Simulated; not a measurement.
# TeAs3F: one candidate of a structure search

The task: take a trial cell of TeAs3F to zero force and stress.

Program: an electronic-structure code. Level of theory: DFT PBE, scalar-relativistic, plane waves, PAW. These are calculated values, not measurements.

## (1) The system as given

Symmetry: Pm-3m, No. 221, cubic system. The conventional cell has a = 5.140 Å, b = 5.140 Å, c = 5.140 Å, α = 90.00°, β = 90.00°, γ = 90.00°. Te (site symmetry m-3m) has 6 As at 2.57 Å in its first shell of neighbours. As (site symmetry 4/mmm) is surrounded by 2 Te at 2.57 Å. Around F (site symmetry m-3m) lie 12 As at 3.63 Å.

Structure file:

```
Te As F
1.0
     5.13998    0.00000    0.00000
     0.00000    5.13998    0.00000
     0.00000    0.00000    5.13998
Te As F
1 3 1
Direct
  0.50000 0.50000 0.50000
  0.00000 0.50000 0.50000
  0.50000 0.00000 0.50000
  0.50000 0.50000 0.00000
  0.00000 0.00000 0.00000
```

The cell is invented: random cell by space group and Wyckoff sites (Pm-3m, No. 221). Its size is a rough estimate.

## (2) The guess as it stands, on a coarse mesh

input.yaml reads:

```yaml
crystal:
  lattice:
    - [5.13998411, 0.0, 0.0]
    - [0.0, 5.13998411, 0.0]
    - [0.0, 0.0, 5.13998411]
  atoms:
    - { symbol: Te, position: [0.5, 0.5, 0.5] }
    - { symbol: As, position: [0.0, 0.5, 0.5] }
    - { symbol: As, position: [0.5, 0.0, 0.5] }
    - { symbol: As, position: [0.5, 0.5, 0.0] }
    - { symbol: F, position: [0.0, 0.0, 0.0] }
basis:
  ecutwfc: 420
kpoints:
  mp_grid: { grid: [4, 4, 4] }
hamiltonian:
  xc: pbe
scf:
  occupations: { method: gaussian, width: 0.1 }
  lower_state_search: "off"
output:
  forces: true
  stress: true
  eigenvalues: true
```

Run with:

```console
dft run input.yaml --threads 1 --pin off --max-ram 2560MiB --backend cpu --events-out ev --progress --plain --runs-dir out
```

Log (excerpt; [...] marks lines left out):

```text
[...]
SCF converged after 7 iterations
Free energy (F): -22348.903516 eV
[...]
E sigma→0 (E₀):  -22348.890213 eV
Entropy (-TS):   -0.026607 eV (-5.321 meV/atom)
Fermi energy:    5.507104 eV
[...]
--- Forces (eV/Å), atoms counted from 1 ---
  atom   1  Te     0.00000000    -0.00000000     0.00000000
  atom   2  As     0.00000000     0.00000000     0.00000000
  atom   3  As    -0.00000000    -0.00000000     0.00000000
  atom   4  As     0.00000000    -0.00000000     0.00000000
  atom   5  F     -0.00000000    -0.00000000    -0.00000000
[...]
--- Stress (GPa, compression-positive) ---
        5.559848       0.000000       0.000000
        0.000000       5.559848       0.000000
        0.000000       0.000000       5.559848
  P = ⅓ Tr σ = 5.5598 GPa (55.598 kbar)
--- Band table (eV; the first three rows and the last of 10) ---
[...]
```

It took 7.3 s on 1 thread of Arm Neoverse N1, shared host; peak memory 0.38 GiB.

Read-out: pressure 5.6 GPa, largest force 0.00 eV/Å, gap on this mesh none (metal). A cheap, loose relaxation comes first.

## (3) A loose first relaxation

input.yaml: that of step 2 with these lines changed.

```diff
@@ -24 +24,6 @@
   eigenvalues: true
+relax:
+  adjacent_minimum: "off"
+  f_tol: 0.04
+  max_steps: 70
+  cell: { stress_tol: 0.4 }
```

Run with:

```console
dft run input.yaml --threads 1 --pin off --max-ram 2560MiB --backend cpu --events-out ev --progress --plain --runs-dir out
```

Log:

```text
Warning: RAYON_NUM_THREADS=1 ignored (pool sized by the plan → 1); use --threads N
Engine: dft, aarch64-unknown-linux-gnu
Pseudopotentials: kind: paw
Pseudopotential: Te, paw, valence charge 16, recommended cutoff 420 eV (normal), Te.paw
Pseudopotential: As, paw, valence charge 15, recommended cutoff 420 eV (normal), As.paw
Pseudopotential: F, paw, valence charge 7, recommended cutoff 420 eV (normal), F.paw
Functional definition: PBE
  parameter kappa = 0.804
  parameter beta = 0.06672455060314922
  exchange = pbe_x(kappa = kappa, mu = beta*pi^2/3)
  correlation = pbe_c(beta = beta)
Crystal: 5 atoms, lattice volume = 135.795 Å³
Basis set: ecut = 420 eV, 2601 PW (Γ), exchange–correlation on 72×72×72 points (8 copies of the dense FFT grid, shifted against one another)
Bands: 41, of which v1, the nominal top of the filled ones, is band 34 counted from 1 (33 counted from 0)
Symmetry: 48 space group operations
Space group: Pm-3m (ITA 221), of the structure as read, at distance tolerance 5.1e-5 Å
k-points: 10 of 64
Non-local potential: Te, projectors of the file, l = 0: 2, l = 1: 2, l = 2: 2, l = 3: 2
Non-local potential: As, projectors of the file, l = 0: 2, l = 1: 2, l = 2: 3, l = 3: 1
Non-local potential: F, projectors of the file, l = 0: 2, l = 1: 2, l = 2: 1
PAW form: soft (Blöchl's): semilocal exchange-correlation on the pseudo side does not see the compensation charge
PAW one-centre angular grid: Te, 590 points (default); XC on 64 Gauss nodes
PAW one-centre angular grid: As, 590 points (default); XC on 64 Gauss nodes
PAW one-centre angular grid: F, 110 points (default); XC on 64 Gauss nodes
Initial density: superposition of atomic densities (neutral atoms: chi_scale 0, normalization atom), corrected by the library's trained network
Initial wavefunctions: pseudopotential atomic-orbital guess
Functional: x = pbe(κ = 0.804, μ = 0.2195149727645171), c = pbe(β = 0.06672455060314922)
SCF iter   1: F=—  HF=-22348.917908 eV  |F-HF|=—  |Δ(HF+E_count)|=         —  Δρ=7.26e-3  dr2=1.25e-1  ethr=1.77e-3  ⟨swp⟩=7.3  Hψ=1696  notcnv=0
preconditioner: auto → LDOS  [metal: Δε(μ)=0.121 eV  Ē_g=7.966 eV  σ=0.100 eV  W_gap=0.48  n_scr=26 (ndim 8)  ℏωp=16.2 eV  f_vac=0.101  D(μ)=5.21/eV (n_scr^D=32)  β→1.0]
SCF iter   2: F=—  HF=-22348.903937 eV  |F-HF|=—  |Δ(HF+E_count)|=   1.40e-2  Δρ=1.00e-3  dr2=1.74e-3  ethr=1.84e-4  ⟨swp⟩=1.9  Hψ=523  notcnv=0  defer=3
SCF iter   3: F=—  HF=-22348.903804 eV  |F-HF|=—  |Δ(HF+E_count)|=   1.33e-4  Δρ=5.11e-4  dr2=2.43e-4  ethr=2.56e-6  ⟨swp⟩=2.0  Hψ=737  notcnv=0  defer=3
SCF iter   4: F=—  HF=-22348.903499 eV  |F-HF|=—  |Δ(HF+E_count)|=   3.05e-4  Δρ=1.65e-4  dr2=6.52e-5  ethr=3.58e-7  ⟨swp⟩=2.0  Hψ=737  notcnv=0  defer=3
SCF iter   5: F=—  HF=-22348.903515 eV  |F-HF|=—  |Δ(HF+E_count)|=   1.64e-5  Δρ=4.13e-5  dr2=3.33e-6  ethr=9.59e-8  ⟨swp⟩=2.0  Hψ=684  notcnv=0  defer=3
SCF iter   6: F=—  HF=-22348.903516 eV  |F-HF|=—  |Δ(HF+E_count)|=   5.76e-7  Δρ=1.68e-5  dr2=5.50e-7  ethr=4.89e-9  ⟨swp⟩=2.0  Hψ=536  notcnv=0  defer=3
SCF iter   7: F=-22348.903516 eV  HF=-22348.903516 eV  |F-HF|=4.33e-8  |Δ(HF+E_count)|=   3.58e-7  Δρ=6.50e-6  dr2=6.25e-8  ethr=1.47e-10  ⟨swp⟩=9.6  Hψ=1766  notcnv=0
SCF 1 converged in 7 iterations: F = -22348.903516 eV  dr2 = 6.25e-8
relax step   1: F+E_penalty+E_count = -22348.90351632 eV  Δ(F+E_penalty+E_count) = +0.000e0 eV  max|allowed force component| = 1.217e-29 eV/Å  Δτ_max = 0.0000 Å  P = +5.560 GPa  Ω = 135.795 Å³  (7 SCF iters, dr2 threshold 1.00e-7 eV, accepted)
Crystal: 5 atoms, lattice volume = 156.639 Å³
Basis set: ecut = 420 eV, 3071 PW (Γ), exchange–correlation on 72×72×72 points (8 copies of the dense FFT grid, shifted against one another)
Initial density: handed on by an earlier stage of this run
Initial wavefunctions: those handed on with the density
iter 1 solved again at ethr=1.93e-3 eV; its pass at ethr=3.10e-3 eV (dr2=1.31e0 eV) is discarded
SCF iter   1: F=—  HF=-22349.361613 eV  |F-HF|=—  |Δ(HF+E_count)|=         —  Δρ=2.41e-2  dr2=1.31e0  ethr=1.93e-3  ⟨swp⟩=1.0  Hψ=2314  notcnv=0
preconditioner: auto → LDOS  [metal: Δε(μ)=0.096 eV  Ē_g=7.468 eV  σ=0.100 eV  W_gap=0.49  n_scr=32 (ndim 8)  ℏωp=15.1 eV  f_vac=0.172  D(μ)=6.23/eV (n_scr^D=56)  β→1.0]
SCF iter   2: F=—  HF=-22349.195153 eV  |F-HF|=—  |Δ(HF+E_count)|=   1.66e-1  Δρ=2.43e-2  dr2=9.97e-1  ethr=1.93e-3  ⟨swp⟩=2.0  Hψ=607  notcnv=0
SCF iter   3: F=—  HF=-22349.166966 eV  |F-HF|=—  |Δ(HF+E_count)|=   2.82e-2  Δρ=9.68e-3  dr2=2.38e-1  ethr=1.47e-3  ⟨swp⟩=2.0  Hψ=547  notcnv=0  defer=5
SCF iter   4: F=—  HF=-22349.141618 eV  |F-HF|=—  |Δ(HF+E_count)|=   2.53e-2  Δρ=3.09e-3  dr2=2.50e-2  ethr=3.50e-4  ⟨swp⟩=1.9  Hψ=424  notcnv=0  defer=6
SCF iter   5: F=—  HF=-22349.140883 eV  |F-HF|=—  |Δ(HF+E_count)|=   7.35e-4  Δρ=2.06e-3  dr2=9.35e-3  ethr=3.67e-5  ⟨swp⟩=1.1  Hψ=482  notcnv=0  defer=4
SCF iter   6: F=—  HF=-22349.140465 eV  |F-HF|=—  |Δ(HF+E_count)|=   4.18e-4  Δρ=8.94e-4  dr2=1.76e-3  ethr=1.38e-5  ⟨swp⟩=1.0  Hψ=402  notcnv=0  defer=4
SCF iter   7: F=—  HF=-22349.140293 eV  |F-HF|=—  |Δ(HF+E_count)|=   1.72e-4  Δρ=3.95e-4  dr2=3.93e-4  ethr=2.59e-6  ⟨swp⟩=2.1  Hψ=565  notcnv=0  defer=4
SCF iter   8: F=—  HF=-22349.140538 eV  |F-HF|=—  |Δ(HF+E_count)|=   2.45e-4  Δρ=2.39e-4  dr2=1.40e-4  ethr=5.78e-7  ⟨swp⟩=1.9  Hψ=427  notcnv=0  defer=4
SCF iter   9: F=—  HF=-22349.140527 eV  |F-HF|=—  |Δ(HF+E_count)|=   1.11e-5  Δρ=4.58e-5  dr2=5.00e-6  ethr=2.06e-7  ⟨swp⟩=1.0  Hψ=402  notcnv=0  defer=4
SCF iter  10: F=-22349.140526 eV  HF=-22349.140527 eV  |F-HF|=1.74e-7  |Δ(HF+E_count)|=   4.55e-7  Δρ=8.32e-6  dr2=1.83e-7  ethr=7.35e-10  ⟨swp⟩=5.7  Hψ=1631  notcnv=0
SCF 2 converged in 10 iterations: F = -22349.140526 eV  dr2 = 1.83e-7
relax step   2: F+E_penalty+E_count = -22349.14052639 eV  Δ(F+E_penalty+E_count) = -2.370e-1 eV  max|allowed force component| = 4.063e-30 eV/Å  Δτ_max = 0.0000 Å  P = -0.948 GPa  Ω = 156.639 Å³  energy of the carried Pulay correction = -1.296e-2 eV  (10 SCF iters, dr2 threshold 5.00e-7 eV, accepted)
Crystal: 5 atoms, lattice volume = 153.214 Å³
Basis set: ecut = 420 eV, 2945 PW (Γ), exchange–correlation on 72×72×72 points (8 copies of the dense FFT grid, shifted against one another)
iter 1 solved again at ethr=1.41e-4 eV; its pass at ethr=3.10e-3 eV (dr2=9.56e-2 eV) is discarded
SCF iter   1: F=—  HF=-22349.161123 eV  |F-HF|=—  |Δ(HF+E_count)|=         —  Δρ=6.51e-3  dr2=9.60e-2  ethr=1.41e-4  ⟨swp⟩=1.0  Hψ=1886  notcnv=0
preconditioner: auto → LDOS  [metal: Δε(μ)=0.064 eV  Ē_g=7.345 eV  σ=0.100 eV  W_gap=0.32  n_scr=32 (ndim 8)  ℏωp=15.3 eV  f_vac=0.154  D(μ)=7.58/eV (n_scr^D=80)  β→1.0]
SCF iter   2: F=—  HF=-22349.154474 eV  |F-HF|=—  |Δ(HF+E_count)|=   6.65e-3  Δρ=8.37e-4  dr2=2.35e-3  ethr=1.41e-4  ⟨swp⟩=1.0  Hψ=410  notcnv=0
SCF iter   3: F=—  HF=-22349.154407 eV  |F-HF|=—  |Δ(HF+E_count)|=   6.73e-5  Δρ=4.64e-4  dr2=3.15e-4  ethr=3.46e-6  ⟨swp⟩=2.9  Hψ=713  notcnv=0
SCF iter   4: F=—  HF=-22349.154597 eV  |F-HF|=—  |Δ(HF+E_count)|=   1.90e-4  Δρ=8.18e-5  dr2=2.38e-5  ethr=4.64e-7  ⟨swp⟩=2.0  Hψ=688  notcnv=0
SCF iter   5: F=—  HF=-22349.154591 eV  |F-HF|=—  |Δ(HF+E_count)|=   6.21e-6  Δρ=4.01e-5  dr2=2.90e-6  ethr=3.50e-8  ⟨swp⟩=2.0  Hψ=696  notcnv=0
SCF iter   6: F=-22349.154591 eV  HF=-22349.154591 eV  |F-HF|=2.08e-7  |Δ(HF+E_count)|=   7.65e-7  Δρ=1.13e-5  dr2=3.19e-7  ethr=7.35e-10  ⟨swp⟩=7.1  Hψ=1720  notcnv=0
SCF 3 converged in 6 iterations: F = -22349.154591 eV  dr2 = 3.19e-7
relax step   3: F+E_penalty+E_count = -22349.15459111 eV  Δ(F+E_penalty+E_count) = -1.406e-2 eV  max|allowed force component| = 1.474e-29 eV/Å  Δτ_max = 0.0000 Å  P = -0.166 GPa  Ω = 153.214 Å³  energy of the carried Pulay correction = -1.096e-2 eV  (6 SCF iters, dr2 threshold 5.00e-7 eV, accepted)
Initial wavefunctions: pseudopotential atomic-orbital guess (no wavefunctions were taken with the density)
iter 1 solved again at ethr=1.24e-6 eV; its pass at ethr=3.10e-3 eV (dr2=8.41e-4 eV) is discarded
SCF iter   1: F=—  HF=-22349.174527 eV  |F-HF|=—  |Δ(HF+E_count)|=         —  Δρ=8.67e-4  dr2=2.75e-4  ethr=1.24e-6  ⟨swp⟩=3.0  Hψ=2608  notcnv=0
preconditioner: auto → LDOS  [metal: Δε(μ)=0.083 eV  Ē_g=7.369 eV  σ=0.100 eV  W_gap=0.42  n_scr=32 (ndim 8)  ℏωp=15.3 eV  f_vac=0.154  D(μ)=7.47/eV (n_scr^D=80)  β→1.0]
SCF iter   2: F=—  HF=-22349.176998 eV  |F-HF|=—  |Δ(HF+E_count)|=   2.47e-3  Δρ=5.00e-4  dr2=2.71e-4  ethr=4.05e-7  ⟨swp⟩=2.0  Hψ=547  notcnv=0
SCF iter   3: F=—  HF=-22349.176962 eV  |F-HF|=—  |Δ(HF+E_count)|=   3.53e-5  Δρ=1.06e-4  dr2=1.74e-5  ethr=3.98e-7  ⟨swp⟩=2.0  Hψ=541  notcnv=0
SCF iter   4: F=—  HF=-22349.177178 eV  |F-HF|=—  |Δ(HF+E_count)|=   2.15e-4  Δρ=1.95e-5  dr2=7.51e-7  ethr=2.56e-8  ⟨swp⟩=2.0  Hψ=435  notcnv=0
SCF iter   5: F=—  HF=-22349.177177 eV  |F-HF|=—  |Δ(HF+E_count)|=   1.22e-6  Δρ=4.84e-6  dr2=6.21e-8  ethr=1.10e-9  ⟨swp⟩=2.1  Hψ=672  notcnv=0
SCF iter   6: F=-22349.177177 eV  HF=-22349.177177 eV  |F-HF|=2.02e-9  |Δ(HF+E_count)|=  9.68e-10  Δρ=9.52e-7  dr2=1.90e-9  ethr=4.71e-12  ⟨swp⟩=4.2  Hψ=1621  notcnv=0
SCF 4 converged in 6 iterations: F = -22349.177177 eV  dr2 = 1.90e-9
relax step   4: F+E_penalty+E_count = -22349.17717653 eV  Δ(F+E_penalty+E_count) = -2.259e-2 eV  max|allowed force component| = 6.064e-30 eV/Å  Δτ_max = 0.0000 Å  P = +0.079 GPa  Ω = 153.214 Å³  stress off target by 7.86e-2 GPa  SCF on the basis re-selected at this cell (its energy is not comparable with the rows above)  (6 SCF iters)
basis re-selected at this cell: Δ(F+E_penalty+E_count) = -2.259e-2 eV, ΔP = +0.245 GPa vs the last step (what re-selecting the basis moved, of the pressure what is left beyond the Pulay correction that the steps carried, after the strain that the cell walked since its last selection, with what the two solves' SCF thresholds leave and, on support functions, any second-order correction that the steps lacked; it is no measure of the basis error at this ecutwfc). This SCF's stress stands 7.86e-2 GPa from its target on what of the cell is left free (relax.cell.stress_tol is 4.00e-1 GPa) and its largest allowed force component is 6.06e-30 eV/Å (relax.f_tol is 4.00e-2 eV/Å): within both
SCF converged after 6 iterations
Free energy (F): -22349.177177 eV
Harris-Foulkes:  -22349.177177 eV  (|F-HF|=2.02e-9)
Internal energy: -22349.139787 eV  (E = F + TS)
E sigma→0 (E₀):  -22349.158482 eV
Entropy (-TS):   -0.037390 eV (-7.478 meV/atom)
Fermi energy:    4.214578 eV
--- Per-component energies (eV) ---
  E_band       = -1325.875951
  E_kinetic    = 684.685172
  E_local      = -8944.334569  (includes V_loc(G=0)·N_el)
  E_nonlocal   = -2250.628810
  E_hartree    = 4680.938403
  E_xc         = -435.446761
  E_vxc        = -435.138146  (∫ρ·V_xc dr)
  E_paw        = -10363.594967  (= ΣΔE_a)
  E_vpaw       = 257.665222  (= ΣTr[D̂ρ^β])
  E_aug_tail   = 0.001854  (compensation charges beyond the density's cutoff)
  E_ewald      = -5720.760108
  E_smearing   = -0.037390  (= −TS)
  E_closure    = 0.000000  (closes the sum)
  Σ components = -22349.177177   (vs F -22349.177177, Δ=0.00e0)
--- Forces (eV/Å), atoms counted from 1 ---
  atom   1  Te    -0.00000000    -0.00000000     0.00000000
  atom   2  As    -0.00000000     0.00000000     0.00000000
  atom   3  As     0.00000000    -0.00000000    -0.00000000
  atom   4  As    -0.00000000    -0.00000000    -0.00000000
  atom   5  F      0.00000000     0.00000000     0.00000000
  max |Σ_I F_I| component: 6.49e-30 eV/Å
--- Stress (GPa, compression-positive) ---
        0.078626      -0.000000       0.000000
       -0.000000       0.078626      -0.000000
        0.000000      -0.000000       0.078626
  P = ⅓ Tr σ = 0.0786 GPa (0.786 kbar)
--- Band table (eV; the first three rows and the last of 10) ---
  k-point 0: bands = ["-33.5900", "-33.5900", "-33.5523", "-33.5523", "-33.5523", "-31.7663", "-31.7533", "-31.7533", "-31.7291", "-31.7291", "-31.7291", "-31.7266", "-31.7266", "-31.7266", "-31.6610", "-31.6610", "-31.6599", "-31.6599", "-31.6599", "-31.6594", "-15.0222", "-9.8040", "-5.5077", "-5.5077", "-3.0033", "-1.5916", "-1.5916", "-1.5916", "3.2720", "3.2720", "3.2720", "4.4099", "4.4099", "4.4099", "4.7073", "4.7073", "4.7073", "9.2637", "9.2637", "9.2637", "9.9673"]
  k-point 1: bands = ["-33.5900", "-33.5874", "-33.5523", "-33.5521", "-33.5521", "-31.7656", "-31.7569", "-31.7533", "-31.7291", "-31.7289", "-31.7289", "-31.7271", "-31.7271", "-31.7266", "-31.6610", "-31.6608", "-31.6599", "-31.6599", "-31.6599", "-31.6596", "-15.0218", "-9.6621", "-6.0298", "-5.4999", "-3.6400", "-1.5245", "-1.5245", "0.3222", "3.2206", "3.2206", "3.3622", "4.1486", "4.1486", "4.2305", "4.3597", "4.5564", "4.5564", "8.3247", "9.3628", "10.2664", "10.2664"]
  k-point 2: bands = ["-33.5900", "-33.5848", "-33.5523", "-33.5519", "-33.5519", "-31.7635", "-31.7619", "-31.7533", "-31.7291", "-31.7284", "-31.7284", "-31.7278", "-31.7278", "-31.7266", "-31.6610", "-31.6605", "-31.6600", "-31.6599", "-31.6599", "-31.6599", "-15.0215", "-9.4897", "-6.5499", "-5.4922", "-3.8279", "-1.4530", "-1.4530", "2.4951", "3.0978", "3.0978", "3.3882", "3.9815", "3.9815", "4.0679", "4.4574", "4.4574", "4.4886", "5.2165", "9.4746", "10.8881", "10.8881"]
  k-point 9: bands = ["-33.5821", "-33.5821", "-33.5515", "-33.5515", "-33.5515", "-31.7635", "-31.7635", "-31.7635", "-31.7287", "-31.7287", "-31.7287", "-31.7281", "-31.7281", "-31.7281", "-31.6605", "-31.6605", "-31.6605", "-31.6604", "-31.6596", "-31.6596", "-15.0205", "-8.5882", "-6.4903", "-6.4903", "-6.4903", "1.9471", "1.9471", "1.9471", "3.5451", "3.5451", "3.7232", "3.7232", "3.7232", "3.7713", "3.7713", "3.7713", "5.7109", "5.7109", "5.7109", "6.4480", "10.1022"]
--- Relaxed structure (3 steps of the walk, 3 accepted, 1 SCFs on fresh bases) ---
  F+E_penalty+E_count = -22349.17717653 eV   max|allowed force component| = 6.064e-30 eV/Å   (the final SCF, on the basis selected at the relaxed cell)
  cell:  # Å, volume = 153.2139 Å³
    - [5.350972981999394, -8.987673073807101e-34, 2.8246972517679458e-33]
    - [-8.987673073807101e-34, 5.350972981999394, 8.345696425678021e-34]
    - [2.8246972517679458e-33, 8.345696425678021e-34, 5.350972981999394]
  atoms:
    - { symbol: Te, position: [0.5, 0.5, 0.5] }
    - { symbol: As, position: [-1.7798045752771974e-35, 0.5, 0.5] }
    - { symbol: As, position: [0.5, -2.8882793546173047e-36, 0.5] }
    - { symbol: As, position: [0.5, 0.5, -3.122464167155996e-36] }
    - { symbol: F, position: [-1.4675581585646552e-35, 2.341848125352909e-37, 4.6836962507336494e-36] }
```

Wall time 34 s (1 thread of Arm Neoverse N1, shared host); peak memory 0.41 GiB.

Relaxation path:

| step | E - E(step 1) (eV/cell) | largest force component (eV/Å) | pressure (GPa) | volume (Å³) |
| --- | --- | --- | --- | --- |
| 1 | 0.0000 | 0.0000 | 5.56 | 135.80 |
| 2 | -0.2370 | 0.0000 | -0.95 | 156.64 |
| 3 | -0.2511 | 0.0000 | -0.17 | 153.21 |
| 4 | -0.2737 | 0.0000 | 0.08 | 153.21 |

Step 1 is the start. Step 4 repeats the geometry before it on a plane-wave basis chosen anew for that cell, so its energy need not be comparable with the rows above.

|  | before | after | change |
| --- | --- | --- | --- |
| a (Å) | 5.140 | 5.351 | +4.1 % |
| b (Å) | 5.140 | 5.351 | +4.1 % |
| c (Å) | 5.140 | 5.351 | +4.1 % |
| volume (Å³/atom) | 27.16 | 30.64 | +12.8 % |
| shortest distance (Å) | 2.570 | 2.675 | +4.1 % |
| space group (0.01 Å) | Pm-3m | Pm-3m | same |

Forces and stress were held to the start's 48 operations: a distortion of lower symmetry was not tested.

(Part 1 of 2 ends here.)
